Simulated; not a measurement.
# C2H7ClSi, SMILES CC([SiH3])Cl: a single point in a Gaussian basis

Program: the Python package of the program (0.2.0).

Notebook, run cell by cell (the value of a cell's last expression is shown):

```python
from dataclasses import dataclass
import warnings

import dft as az
import numpy as np
```

```python
@dataclass
class Settings:
    basis_set: str = "def2-TZVP"
    xc: str = "PBE"
```

```python
settings = Settings()
```

```python
warnings.simplefilter("ignore", az.DeckWarning)
```

```python
geometry_ang = [
    ("C", [-0.6967, 1.181, -0.0631]),
    ("C", [-0.2537, -0.1217, -0.5967]),
    ("Si", [0.9429, -1.0058, 0.4766]),
    ("Cl", [-1.5837, -1.1939, -0.8416]),
    ("H", [-1.4516, 1.6733, -0.7943]),
    ("H", [-1.2479, 1.1464, 0.8937]),
    ("H", [0.1135, 1.9303, 0.0566]),
    ("H", [0.2319, 0.0461, -1.5925]),
    ("H", [0.4168, -1.2576, 1.883]),
    ("H", [2.1899, -0.1634, 0.6949]),
    ("H", [1.404, -2.2916, -0.0959]),
]
geometry = az.Crystal.molecule()
for symbol, xyz in geometry_ang:
    geometry = geometry.atom(symbol, xyz)
```

```python
job = (
    geometry.calculation()
    .basis(gaussian=settings.basis_set)
    .functional(settings.xc)
    .forces()  # minus the gradient of the free energy
)
result = job.run(threads=1, backend="cpu")
data = result.report
```

```python
data["converged"], data["free_energy_ev"]
```

    (True, -22577.121529073844)

```python
data["mean_field"]["state"]["spin_squared"]
```

    -1.4210854715202004e-14

```python
data["free_energy_ev"]
```

    -22577.121529073844

```python
for key in ("converged", "free_energy_ev", "reference_energy_ev", "n_frozen", "n_occupied", "n_virtual"):
    print(f"{key:22s} {data[key]}")
```

    converged              True
    free_energy_ev         -22577.121529073844
    reference_energy_ev    -22577.121529073844
    n_frozen               0
    n_occupied             [25, 25]
    n_virtual              [153, 153]

```python
field = data["mean_field"]
print("<S^2> =", round(abs(field["state"]["spin_squared"]), 4), " all-electron relativity setting:", field["relativity"])
print("passes:", field["passes"])
if "symmetry" in field:
    print("occupied orbitals by irrep:", field["symmetry"]["occupied"])
```

    <S^2> = 0.0  all-electron relativity setting: none
    passes: {'evaluations': 18, 'products': 12}
    occupied orbitals by irrep: [{'A': 25}, {'A': 25}]

```python
symbols = [site.symbol for site in geometry.cartesian_sites]
forces = np.array(data["forces_ev_ang"])
print("largest force", round(float(np.linalg.norm(forces, axis=1).max()), 4), "eV/A, rms", round(float(np.sqrt((forces ** 2).mean())), 4))
```

    largest force 3.1185 eV/A, rms 0.8686

```python
charges = data["charge_distribution"]
print("dipole moment", round(4.803205 * float(np.linalg.norm(charges["dipole_moment_e_ang"])), 3), "D")
print("Mulliken:", [(s, round(q, 3)) for s, q in zip(symbols, charges["mulliken_charges_e"])])
```

    dipole moment 1.471 D
    Mulliken: [('C', -0.37), ('C', -0.053), ('Si', 0.101), ('Cl', -0.119), ('H', 0.124), ('H', 0.134), ('H', 0.13), ('H', 0.121), ('H', -0.016), ('H', -0.038), ('H', -0.014)]

What to keep in mind:
- Total energies depend on the basis set; only differences at equal settings carry meaning.
- The geometry is a force-field or estimated start, not a minimum of this method, and the basis set is short of its limit.
- Hardware and time: 6.5 s on 1 thread of Arm Neoverse V1, on a shared host, peak memory 0.28 GiB.
